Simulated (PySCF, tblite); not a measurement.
# C10H10Fe: changes of charge

What do calculations give for the changes of charge of C10H10Fe?

Computed with tblite 0.8.0 and PySCF 2.14.0 and routines of our own; the level stands in each step. Atoms count from 0.

### 1 The system as given

21 atoms, charge 0, multiplicity 1; geometry from: start built from the parent or by distance geometry.

### 2 Optimising the geometry with GFN2-xTB

The job: settings as JSON, then the geometry in Å.

```
{"job": {"kind": "relax", "xc": "GFN2-xTB", "basis": "xTB"}, "charge": 0, "multiplicity": 1}
Fe     0.016600    -0.004400    -0.004900
C      1.200700     0.008400     1.615100
C      0.393500     1.147600     1.639000
C     -0.983400     0.732600     1.613700
C     -0.987700    -0.711600     1.646600
C      0.359400    -1.153400     1.628600
C      1.213200     0.006900    -1.648400
C      0.386400     1.163600    -1.631700
C     -0.971900     0.707600    -1.637300
C     -0.990600    -0.713900    -1.630500
C      0.367500    -1.156000    -1.643200
H      2.291700    -0.009700     1.619400
H      0.704000     2.192100     1.631800
H     -1.852700     1.358100     1.603000
H     -1.874300    -1.328600     1.614200
H      0.698000    -2.186000     1.639200
H      2.302800     0.007000    -1.614800
H      0.708200     2.178600    -1.620200
H     -1.863700     1.360400    -1.606600
H     -1.852900    -1.348000    -1.605700
H      0.703100    -2.175000    -1.611000
```

Launch:

```console
$ OMP_NUM_THREADS=1 python redox_run.py task.json out
```

This one command runs all jobs of the session in turn.

The log of the run:

```text
step      E/eV     max force
  0    -804.74580    1.408
  1    -804.82236    0.624
  2    -804.84478    0.325
  3    -804.86658    0.255
  4    -804.87387    0.196
  5    -804.88452    0.214
  6    -804.89957    0.305
  7    -804.92481    0.368
  8    -804.95120    0.360
  9    -804.97057    0.277
 10    -804.98453    0.246
 11    -805.00006    0.285
 12    -805.01565    0.282
 13    -805.02702    0.216
 14    -805.03289    0.208
 15    -805.03582    0.131
 16    -805.03769    0.091
 17    -805.03854    0.052
 18    -805.03891    0.052
 19    -805.03923    0.046
 20    -805.03961    0.056
 21    -805.03989    0.047
 22    -805.04003    0.024
 23    -805.04008    0.018
 24    -805.04013    0.018
 25    -805.04017    0.016
 26    -805.04020    0.012
 27    -805.04022    0.012
 28    -805.04023    0.009
```

Relaxation path:

| step | energy from step 0 (eV) | largest force (eV/Å) |
| --- | --- | --- |
| 0 | 0.0000 | 1.4083 |
| 1 | -0.0766 | 0.6235 |
| 2 | -0.0990 | 0.3253 |
| 3 | -0.1208 | 0.2550 |
| 4 | -0.1281 | 0.1958 |
| 5 | -0.1387 | 0.2143 |
| 6 | -0.1538 | 0.3050 |
| 7 | -0.1790 | 0.3676 |
| 8 | -0.2054 | 0.3600 |
| 9 | -0.2248 | 0.2767 |
| 10 | -0.2387 | 0.2461 |
| 11 | -0.2543 | 0.2853 |
| 12 | -0.2699 | 0.2817 |
| 13 | -0.2812 | 0.2162 |
| 14 | -0.2871 | 0.2079 |
| 15 | -0.2900 | 0.1309 |
| 16 | -0.2919 | 0.0909 |
| 17 | -0.2927 | 0.0521 |
| 18 | -0.2931 | 0.0523 |
| 19 | -0.2934 | 0.0457 |
| 20 | -0.2938 | 0.0556 |
| 21 | -0.2941 | 0.0468 |
| 22 | -0.2942 | 0.0237 |
| 23 | -0.2943 | 0.0180 |
| 24 | -0.2943 | 0.0179 |
| 25 | -0.2944 | 0.0162 |
| 26 | -0.2944 | 0.0122 |
| 27 | -0.2944 | 0.0122 |
| 28 | -0.2944 | 0.0093 |

Close pairs (by a distance rule), those that changed most:

| bond | before (Å) | after (Å) | change (Å) |
| --- | --- | --- | --- |
| Fe0–C1 | 2.007 | 2.160 | +0.153 |
| Fe0–C5 | 2.026 | 2.159 | +0.132 |
| Fe0–C10 | 2.033 | 2.159 | +0.126 |
| Fe0–C6 | 2.033 | 2.158 | +0.125 |
| Fe0–C8 | 2.037 | 2.159 | +0.122 |
| Fe0–C7 | 2.037 | 2.158 | +0.121 |
| Fe0–C9 | 2.040 | 2.159 | +0.119 |
| Fe0–C3 | 2.040 | 2.158 | +0.117 |

The final coordinates are the input of the step that follows.

### 3 Infrared spectrum with GFN2-xTB

The job: settings as JSON, then the geometry in Å.

```
{"job": {"kind": "ir", "xc": "GFN2-xTB", "basis": "xTB"}, "charge": 0, "multiplicity": 1}
Fe     0.000091     0.003143    -0.000669
C      1.199797    -0.000315     1.795699
C      0.374794     1.147509     1.791872
C     -0.971723     0.717255     1.788665
C     -0.978941    -0.696316     1.790282
C      0.363240    -1.139785     1.794300
C      1.202044     0.000839    -1.793400
C      0.371606     1.144869    -1.793435
C     -0.973077     0.708956    -1.793530
C     -0.973949    -0.704500    -1.793028
C      0.370302    -1.142092    -1.792801
H      2.274565    -0.006060     1.861818
H      0.711901     2.168586     1.851320
H     -1.838019     1.353580     1.847381
H     -1.852091    -1.323496     1.848920
H      0.690758    -2.163600     1.856278
H      2.277153     0.000281    -1.852502
H      0.704432     2.167024    -1.853144
H     -1.842349     1.341363    -1.853561
H     -1.843943    -1.336277    -1.852358
H      0.701303    -2.164882    -1.851823
```

The log of the run:

```text
mode    cm-1     km/mol
  1      12.8      0.00
  2      91.7      0.00
  3      91.9      0.00
  4     135.4      0.00
  5     221.7      0.00
  6     221.8      0.00
  7     310.8      7.37
  8     370.7      9.96
  9     370.9      9.89
 10     520.0      0.00
 11     520.0      0.00
 12     527.7      0.00
 13     527.7      0.00
 14     760.4      6.26
 15     767.3      0.00
 16     771.3      0.00
 17     771.3      0.00
 18     774.5      0.00
 19     774.9      0.00
 20     781.9      0.00
 21     781.9      0.00
 22     789.7     11.71
 23     790.1     11.68
 24     817.6      0.01
 25     817.7      0.01
 26     827.9      0.00
 27     828.1      0.00
 28    1031.4      0.03
 29    1031.6      0.01
 30    1032.8     11.08
 31    1033.0     11.09
 32    1060.2      0.00
 33    1060.4      0.00
 34    1066.4      0.00
 35    1066.5      0.01
 36    1165.2      0.00
 37    1171.6     17.26
 38    1209.6      0.00
 39    1209.8      0.01
 40    1343.6      0.00
 41    1343.6      0.00
 42    1370.9      0.00
 43    1371.0      0.00
 44    1408.7     16.10
 45    1408.9     15.88
 46    1410.2      0.11
 47    1410.4      0.04
 48    3101.1      0.12
 49    3101.7      0.35
 50    3105.6      0.16
 51    3106.1      0.24
 52    3117.9    109.16
 53    3118.5     54.58
 54    3119.2    132.96
 55    3119.5     10.29
 56    3124.2      0.93
 57    3125.5     19.55
ZPE 420.624  H(298)-E 450.432  G(298)-E 332.645 kJ/mol  S 395.06 J/(mol K)
```

Which atoms move in the most intense modes:

| cm⁻¹ | km/mol | atoms |
| --- | --- | --- |
| 790 | 11.7 | H13 16 %, H18 16 %, H15 13 %, H20 12 % |
| 1172 | 17.3 |  |
| 1409 | 16.1 | C8 11 %, C10 10 % |
| 1409 | 15.9 |  |
| 3118 | 109.2 | H12 33 %, H14 28 %, H11 18 % |
| 3118 | 54.6 | H19 31 %, H16 28 %, H18 14 %, H17 13 % |
| 3119 | 133.0 | H13 21 %, H15 19 %, H11 18 %, H20 15 % |
| 3126 | 19.6 | H13 13 %, H14 12 %, H17 11 % |

### 4 Single point (C10H10Fe): B3LYP-D3(BJ)/ma-def2-SVP

Geometry: PBE0-D3(BJ)/def2-SVP.

The job: settings as JSON, then the geometry in Å.

```
{"job": {"kind": "sp", "xc": "B3LYP", "basis": "ma-def2-SVP", "d3": "d3bj", "grid": 2}, "charge": 0, "multiplicity": 1}
Fe     0.000321     0.001711     0.000374
C      1.211434    -0.000304     1.638148
C      0.376095     1.155187     1.635854
C     -0.980919     0.717968     1.634323
C     -0.984428    -0.707779     1.635260
C      0.370408    -1.151654     1.637345
C      1.212814     0.001082    -1.637397
C      0.374985     1.154611    -1.636754
C     -0.980939     0.714428    -1.636074
C     -0.981281    -0.711200    -1.635850
C      0.374426    -1.152037    -1.636375
H      2.300191    -0.003008     1.619510
H      0.715138     2.189793     1.615236
H     -1.860150     1.359983     1.611914
H     -1.866789    -1.345515     1.613711
H      0.704361    -2.187940     1.618152
H      2.301558     0.000811    -1.617774
H      0.711723     2.189982    -1.616711
H     -1.861608     1.354517    -1.614996
H     -1.862252    -1.350867    -1.614579
H      0.710647    -2.187569    -1.616088
```

The log of the run (excerpt; [...] marks lines left out):

```text
coarse grid: 83976 points
cycle   1  E = -1637.1888819136  dE =  1.406e+01  |g| = 5.853e+00  |ddm| = 2.126e+01
cycle   2  E = -1589.7192089549  dE =  4.747e+01  |g| = 1.342e+01  |ddm| = 3.880e+02
cycle   3  E = -1637.3550771635  dE = -4.764e+01  |g| = 7.008e+00  |ddm| = 3.338e+02
cycle   4  E = -1646.0131329414  dE = -8.658e+00  |g| = 4.938e+00  |ddm| = 5.512e+01
cycle   5  E = -1645.8532682769  dE =  1.599e-01  |g| = 5.113e+00  |ddm| = 6.969e+00
cycle   6  E = -1645.5414172477  dE =  3.119e-01  |g| = 5.237e+00  |ddm| = 7.142e-01
cycle   7  E = -1645.5900662023  dE = -4.865e-02  |g| = 5.175e+00  |ddm| = 2.983e+00
cycle   8  E = -1646.4800332976  dE = -8.900e-01  |g| = 4.756e+00  |ddm| = 5.345e+00
cycle   9  E = -1648.3349276876  dE = -1.855e+00  |g| = 3.678e+00  |ddm| = 5.520e+00
cycle  10  E = -1638.5665829712  dE =  9.768e+00  |g| = 5.651e+00  |ddm| = 4.867e+01
[... 4 cycles left out ...]
cycle  15  E = -1648.1551948785  dE =  1.064e-01  |g| = 3.895e+00  |ddm| = 6.972e-01
cycle  16  E = -1648.2152244620  dE = -6.003e-02  |g| = 3.838e+00  |ddm| = 5.940e-01
cycle  17  E = -1648.2204485333  dE = -5.224e-03  |g| = 3.835e+00  |ddm| = 6.672e-02
cycle  18  E = -1648.5533941545  dE = -3.329e-01  |g| = 3.573e+00  |ddm| = 8.472e-01
cycle  19  E = -1650.4154056963  dE = -1.862e+00  |g| = 4.164e-01  |ddm| = 5.279e+00
cycle  20  E = -1650.4471177269  dE = -3.171e-02  |g| = 1.375e-01  |ddm| = 2.560e+00
cycle  21  E = -1650.4474766098  dE = -3.589e-04  |g| = 1.376e-01  |ddm| = 8.973e-01
cycle  22  E = -1650.4516042876  dE = -4.128e-03  |g| = 3.587e-02  |ddm| = 5.341e-01
cycle  23  E = -1650.4519245613  dE = -3.203e-04  |g| = 3.552e-03  |ddm| = 1.396e-01
cycle  24  E = -1650.4519270371  dE = -2.476e-06  |g| = 1.317e-03  |ddm| = 1.488e-02
final grid: 179056 points
cycle  25  E = -1650.4519821309  dE =  3.476e-06  |g| = 5.023e-03  |ddm| = 4.421e-02
cycle  26  E = -1650.4518504623  dE =  1.317e-04  |g| = 3.041e-02  |ddm| = 8.525e-02
cycle  27  E = -1650.4519847943  dE = -1.343e-04  |g| = 2.500e-03  |ddm| = 7.444e-02
cycle  28  E = -1650.4519862270  dE = -1.433e-06  |g| = 8.059e-05  |ddm| = 9.084e-03
cycle  29  E = -1650.4519862286  dE = -1.645e-09  |g| = 1.903e-05  |ddm| = 2.988e-04
converged SCF energy = -1650.4519862286
```

It took 1.8 min on 1 thread of Intel Xeon Platinum 8259CL at 2.50GHz, shared host; peak memory 1.3 GiB.

### 5 Geometry optimisation with GFN2-xTB

This step treats C10H10Fe+ (doublet).

The job: settings as JSON, then the geometry in Å.

```
{"job": {"kind": "relax", "xc": "GFN2-xTB", "basis": "xTB"}, "charge": 1, "multiplicity": 2}
Fe     0.014200    -0.002200    -0.005700
C      1.192000     0.008200     1.739000
C      0.395200     1.145700     1.720700
C     -0.983000     0.739100     1.635200
C     -0.990300    -0.708800     1.670100
C      0.355800    -1.147800     1.713800
C      1.205100     0.007900    -1.772200
C      0.386100     1.161300    -1.714900
C     -0.972800     0.711000    -1.659800
C     -0.991700    -0.714400    -1.653300
C      0.366700    -1.151100    -1.727000
H      2.284400    -0.012400     1.774600
H      0.713900     2.188700     1.726000
H     -1.849100     1.369500     1.612300
H     -1.876400    -1.327100     1.626300
H      0.697900    -2.180600     1.738500
H      2.296000     0.007700    -1.769900
H      0.713900     2.175500    -1.716700
H     -1.862700     1.367000    -1.617600
H     -1.852200    -1.351500    -1.616700
H      0.708000    -2.169600    -1.707500
```

The log of the run:

```text
step      E/eV     max force
  0    -793.38025    1.558
  1    -793.45609    0.625
  2    -793.47748    0.281
  3    -793.49728    0.256
  4    -793.50433    0.200
  5    -793.51306    0.198
  6    -793.52625    0.268
  7    -793.55172    0.406
  8    -793.58188    0.440
  9    -793.60461    0.420
 10    -793.61976    0.376
 11    -793.63190    0.301
 12    -793.64237    0.271
 13    -793.65085    0.180
 14    -793.65522    0.104
 15    -793.65736    0.091
 16    -793.65914    0.103
 17    -793.66045    0.068
 18    -793.66109    0.055
 19    -793.66141    0.047
 20    -793.66167    0.041
 21    -793.66188    0.036
 22    -793.66199    0.021
 23    -793.66204    0.015
 24    -793.66207    0.018
 25    -793.66212    0.021
 26    -793.66216    0.019
 27    -793.66219    0.013
 28    -793.66222    0.012
 29    -793.66224    0.013
 30    -793.66227    0.011
 31    -793.66228    0.007
```

The steps of the relaxation:

| step | energy from step 0 (eV) | largest force (eV/Å) |
| --- | --- | --- |
| 0 | 0.0000 | 1.5585 |
| 1 | -0.0758 | 0.6250 |
| 2 | -0.0972 | 0.2807 |
| 3 | -0.1170 | 0.2563 |
| 4 | -0.1241 | 0.2001 |
| 5 | -0.1328 | 0.1980 |
| 6 | -0.1460 | 0.2685 |
| 7 | -0.1715 | 0.4060 |
| 8 | -0.2016 | 0.4402 |
| 9 | -0.2244 | 0.4195 |
| 10 | -0.2395 | 0.3755 |
| 11 | -0.2516 | 0.3006 |
| 12 | -0.2621 | 0.2706 |
| 13 | -0.2706 | 0.1803 |
| 14 | -0.2750 | 0.1038 |
| 15 | -0.2771 | 0.0910 |
| 16 | -0.2789 | 0.1026 |
| 17 | -0.2802 | 0.0683 |
| 18 | -0.2808 | 0.0553 |
| 19 | -0.2812 | 0.0472 |
| 20 | -0.2814 | 0.0408 |
| 21 | -0.2816 | 0.0365 |
| 22 | -0.2817 | 0.0208 |
| 23 | -0.2818 | 0.0152 |
| 24 | -0.2818 | 0.0178 |
| 25 | -0.2819 | 0.0206 |
| 26 | -0.2819 | 0.0185 |
| 27 | -0.2819 | 0.0134 |
| 28 | -0.2820 | 0.0124 |
| 29 | -0.2820 | 0.0133 |
| 30 | -0.2820 | 0.0108 |
| 31 | -0.2820 | 0.0073 |

Distances of close pairs at the start and the end, largest changes first:

| bond | before (Å) | after (Å) | change (Å) |
| --- | --- | --- | --- |
| Fe0–C8 | 2.054 | 2.183 | +0.129 |
| Fe0–C9 | 2.058 | 2.184 | +0.126 |
| Fe0–C3 | 2.058 | 2.183 | +0.125 |
| Fe0–C5 | 2.094 | 2.202 | +0.107 |
| Fe0–C1 | 2.105 | 2.212 | +0.107 |
| Fe0–C4 | 2.078 | 2.184 | +0.106 |
| Fe0–C10 | 2.099 | 2.202 | +0.102 |
| Fe0–C7 | 2.101 | 2.200 | +0.099 |

The final coordinates are the input of the step that follows.

### 6 Harmonic vibrations with GFN2-xTB

The job: settings as JSON, then the geometry in Å.

```
{"job": {"kind": "ir", "xc": "GFN2-xTB", "basis": "xTB"}, "charge": 1, "multiplicity": 2}
Fe     0.020968     0.004708    -0.000737
C      1.199009    -0.000423     1.871523
C      0.376454     1.150351     1.844757
C     -0.972507     0.723436     1.805427
C     -0.982756    -0.692334     1.808956
C      0.359651    -1.139050     1.849642
C      1.202076     0.001695    -1.870111
C      0.372108     1.147176    -1.847211
C     -0.973965     0.711415    -1.810567
C     -0.975141    -0.704244    -1.810513
C      0.370146    -1.142275    -1.847395
H      2.270244    -0.008286     1.978530
H      0.713297     2.169060     1.931911
H     -1.838443     1.360747     1.859493
H     -1.857425    -1.317094     1.866353
H      0.682047    -2.162128     1.940500
H      2.273584     0.000954    -1.973065
H      0.702266     2.168081    -1.933315
H     -1.843782     1.342764    -1.868125
H     -1.845701    -1.334633    -1.868112
H      0.698696    -2.163808    -1.932852
```

The log of the run:

```text
mode    cm-1     km/mol
  1       3.8      0.01
  2      65.6      1.22
  3      66.3      1.20
  4     153.1      0.00
  5     214.5      0.08
  6     214.7      0.02
  7     299.9     11.53
  8     300.5     11.43
  9     334.9     13.27
 10     482.4      0.00
 11     483.7      0.00
 12     502.8      0.01
 13     505.5      0.01
 14     766.1      0.00
 15     766.1      0.02
 16     775.3     40.80
 17     780.5      0.38
 18     782.2      0.01
 19     782.4      0.00
 20     807.6      0.03
 21     807.7      0.08
 22     815.7      9.84
 23     815.9      9.65
 24     837.6      0.00
 25     837.9      0.01
 26     839.0      0.02
 27     839.2      0.02
 28    1024.0     18.17
 29    1024.1     17.88
 30    1024.3      1.09
 31    1024.3      1.15
 32    1048.7      0.01
 33    1049.4      0.01
 34    1057.3      0.01
 35    1057.5      0.02
 36    1158.3      0.00
 37    1165.9      0.20
 38    1191.7      0.03
 39    1192.0      0.01
 40    1303.6      0.00
 41    1304.8      0.00
 42    1348.7      0.00
 43    1350.4      0.00
 44    1389.4      0.52
 45    1389.4      0.52
 46    1392.4      0.00
 47    1392.4      0.00
 48    3116.6      0.03
 49    3116.9      0.02
 50    3118.4      0.04
 51    3118.9      0.05
 52    3130.9      0.03
 53    3131.4      0.02
 54    3133.2      0.00
 55    3133.4      0.01
 56    3134.4      0.11
 57    3137.1      2.36
ZPE 418.937  H(298)-E 449.526  G(298)-E 323.075 kJ/mol  S 424.12 J/(mol K)
```

Which atoms move in the most intense modes:

| cm⁻¹ | km/mol | atoms |
| --- | --- | --- |
| 300 | 11.5 | Fe0 55 % |
| 300 | 11.4 | Fe0 55 % |
| 335 | 13.3 | Fe0 69 % |
| 775 | 40.8 | H16 11 %, H20 10 %, H17 10 % |
| 816 | 9.8 | H12 17 %, H17 15 %, H14 12 %, H19 12 % |
| 816 | 9.7 | H13 17 %, H18 15 %, H11 15 %, H16 13 % |
| 1024 | 18.2 | H20 20 %, H18 20 % |
| 1024 | 17.9 | H19 23 %, H16 16 %, H17 13 % |

### 7 Single point (C₁₀H₁₀Fe): B3LYP-D3(BJ)/ma-def2-SVP

Geometry: PBE0-D3(BJ)/def2-SVP, that of another charge or spin state.

The job: settings as JSON, then the geometry in Å.

```
{"job": {"kind": "sp", "xc": "B3LYP", "basis": "ma-def2-SVP", "d3": "d3bj", "grid": 2}, "charge": 0, "multiplicity": 1}
Fe    -0.002085     0.003936    -0.000460
C      1.202683    -0.000421     1.761993
C      0.377742     1.153263     1.717496
C     -0.980490     0.724463     1.655781
C     -0.987033    -0.704961     1.658772
C      0.366789    -1.146090     1.722546
C      1.204666     0.002106    -1.761241
C      0.374618     1.152274    -1.719956
C     -0.981820     0.717790    -1.658545
C     -0.982312    -0.711674    -1.658558
C      0.373589    -1.147170    -1.720175
H      2.292828    -0.005696     1.774695
H      0.725042     2.186384     1.709415
H     -1.856501     1.371453     1.621180
H     -1.868898    -1.344053     1.625808
H      0.704226    -2.182512     1.717501
H      2.294825     0.001558    -1.772900
H      0.717398     2.186924    -1.713183
H     -1.860585     1.361140    -1.625961
H     -1.861540    -1.354379    -1.625515
H      0.715525    -2.182106    -1.712662
```

The log of the run (excerpt; [...] marks lines left out):

```text
coarse grid: 83976 points
cycle   1  E = -1636.8929521685  dE =  1.425e+01  |g| = 5.732e+00  |ddm| = 1.716e+01
cycle   2  E = -1586.0888379905  dE =  5.080e+01  |g| = 1.337e+01  |ddm| = 3.791e+02
cycle   3  E = -1636.9171653925  dE = -5.083e+01  |g| = 6.980e+00  |ddm| = 3.182e+02
cycle   4  E = -1645.6173593910  dE = -8.700e+00  |g| = 5.036e+00  |ddm| = 6.045e+01
cycle   5  E = -1645.5968530568  dE =  2.051e-02  |g| = 5.134e+00  |ddm| = 7.308e+00
cycle   6  E = -1645.7973619114  dE = -2.005e-01  |g| = 5.058e+00  |ddm| = 5.921e-01
cycle   7  E = -1646.0336136589  dE = -2.363e-01  |g| = 4.942e+00  |ddm| = 1.338e+00
cycle   8  E = -1646.8463377975  dE = -8.127e-01  |g| = 4.497e+00  |ddm| = 3.559e+00
cycle   9  E = -1648.7193793116  dE = -1.873e+00  |g| = 3.323e+00  |ddm| = 4.844e+00
cycle  10  E = -1639.4267111465  dE =  9.293e+00  |g| = 5.569e+00  |ddm| = 1.306e+01
[... 5 cycles left out ...]
cycle  16  E = -1646.9763047366  dE = -1.294e-01  |g| = 4.552e+00  |ddm| = 8.080e-01
cycle  17  E = -1646.9842613505  dE = -7.957e-03  |g| = 4.545e+00  |ddm| = 9.409e-01
cycle  18  E = -1647.2187097863  dE = -2.344e-01  |g| = 4.415e+00  |ddm| = 1.087e+00
cycle  19  E = -1650.3635689468  dE = -3.145e+00  |g| = 7.632e-01  |ddm| = 9.256e+00
cycle  20  E = -1650.4319425269  dE = -6.837e-02  |g| = 2.915e-01  |ddm| = 3.955e+00
cycle  21  E = -1650.4455010152  dE = -1.356e-02  |g| = 1.431e-01  |ddm| = 1.754e+00
cycle  22  E = -1650.4482976182  dE = -2.797e-03  |g| = 1.236e-01  |ddm| = 8.284e-01
cycle  23  E = -1650.4506330873  dE = -2.335e-03  |g| = 6.819e-03  |ddm| = 2.483e-01
cycle  24  E = -1650.4506429693  dE = -9.882e-06  |g| = 3.740e-03  |ddm| = 3.762e-02
cycle  25  E = -1650.4506462621  dE = -3.293e-06  |g| = 8.488e-04  |ddm| = 1.493e-02
final grid: 179056 points
cycle  26  E = -1650.4507682087  dE =  3.723e-07  |g| = 2.026e-03  |ddm| = 4.272e-02
cycle  27  E = -1650.4507525452  dE =  1.566e-05  |g| = 1.034e-02  |ddm| = 3.211e-02
cycle  28  E = -1650.4507681673  dE = -1.562e-05  |g| = 2.035e-03  |ddm| = 2.706e-02
cycle  29  E = -1650.4507689803  dE = -8.129e-07  |g| = 7.370e-05  |ddm| = 6.436e-03
cycle  30  E = -1650.4507689819  dE = -1.666e-09  |g| = 2.205e-05  |ddm| = 4.612e-04
converged SCF energy = -1650.4507689819
```

Run time: 2 min. Hardware: 1 thread of Intel Xeon Platinum 8259CL at 2.50GHz, shared host; peak memory 1.3 GiB.

### 8 Single point (C10H10Fe+ (doublet)): B3LYP-D3(BJ)/ma-def2-SVP

Geometry: PBE0-D3(BJ)/def2-SVP.

The job, as its differences from that of step 7:

```diff
@@ -1,2 +1,2 @@
-{"job": {"kind": "sp", "xc": "B3LYP", "basis": "ma-def2-SVP", "d3": "d3bj", "grid": 2}, "charge": 0, "multiplicity": 1}
+{"job": {"kind": "sp", "xc": "B3LYP", "basis": "ma-def2-SVP", "d3": "d3bj", "grid": 2}, "charge": 1, "multiplicity": 2}
 Fe    -0.002085     0.003936    -0.000460
```

The log of the run:

```text
final grid: 179056 points
cycle   1  E = -1650.2143604725  dE =  6.366e-10  |g| = 5.059e-05  |ddm| = 1.479e-04
converged SCF energy = -1650.2143604725
```

It took 13 min on 1 thread of Intel Xeon Platinum 8259CL at 2.50GHz, shared host; peak memory 1.3 GiB.

### 9 Single point (C10H10Fe): B3LYP-D3(BJ)/ma-def2-SVP in dimethylsulfoxide

Geometry: PBE0-D3(BJ)/def2-SVP.

The job: settings as JSON, then the geometry in Å.

```
{"job": {"kind": "sp", "xc": "B3LYP", "basis": "ma-def2-SVP", "d3": "d3bj", "grid": 2, "solvent": "dimethylsulfoxide"}, "charge": 0, "multiplicity": 1}
Fe     0.000321     0.001711     0.000374
C      1.211434    -0.000304     1.638148
C      0.376095     1.155187     1.635854
C     -0.980919     0.717968     1.634323
C     -0.984428    -0.707779     1.635260
C      0.370408    -1.151654     1.637345
C      1.212814     0.001082    -1.637397
C      0.374985     1.154611    -1.636754
C     -0.980939     0.714428    -1.636074
C     -0.981281    -0.711200    -1.635850
C      0.374426    -1.152037    -1.636375
H      2.300191    -0.003008     1.619510
H      0.715138     2.189793     1.615236
H     -1.860150     1.359983     1.611914
H     -1.866789    -1.345515     1.613711
H      0.704361    -2.187940     1.618152
H      2.301558     0.000811    -1.617774
H      0.711723     2.189982    -1.616711
H     -1.861608     1.354517    -1.614996
H     -1.862252    -1.350867    -1.614579
H      0.710647    -2.187569    -1.616088
```

The log of the run:

```text
final grid: 179056 points
cycle   1  E = -1650.4574679002  dE = -4.427e-04  |g| = 2.600e-02  |ddm| = 1.415e+00
cycle   2  E = -1650.4561377389  dE =  1.330e-03  |g| = 9.889e-02  |ddm| = 4.335e-01
cycle   3  E = -1650.4574139057  dE = -1.276e-03  |g| = 3.606e-02  |ddm| = 2.947e-01
cycle   4  E = -1650.4576282997  dE = -2.144e-04  |g| = 1.805e-03  |ddm| = 1.022e-01
cycle   5  E = -1650.4576290101  dE = -7.105e-07  |g| = 6.652e-04  |ddm| = 8.788e-03
cycle   6  E = -1650.4576290957  dE = -8.560e-08  |g| = 1.682e-04  |ddm| = 6.358e-03
cycle   7  E = -1650.4576291003  dE = -4.586e-09  |g| = 1.736e-05  |ddm| = 5.488e-04
converged SCF energy = -1650.4576291003
```

Wall time 44 s (1 thread of Intel Xeon Platinum 8259CL at 2.50GHz, shared host); peak memory 1.3 GiB.

(Part 1 of 2 ends here.)
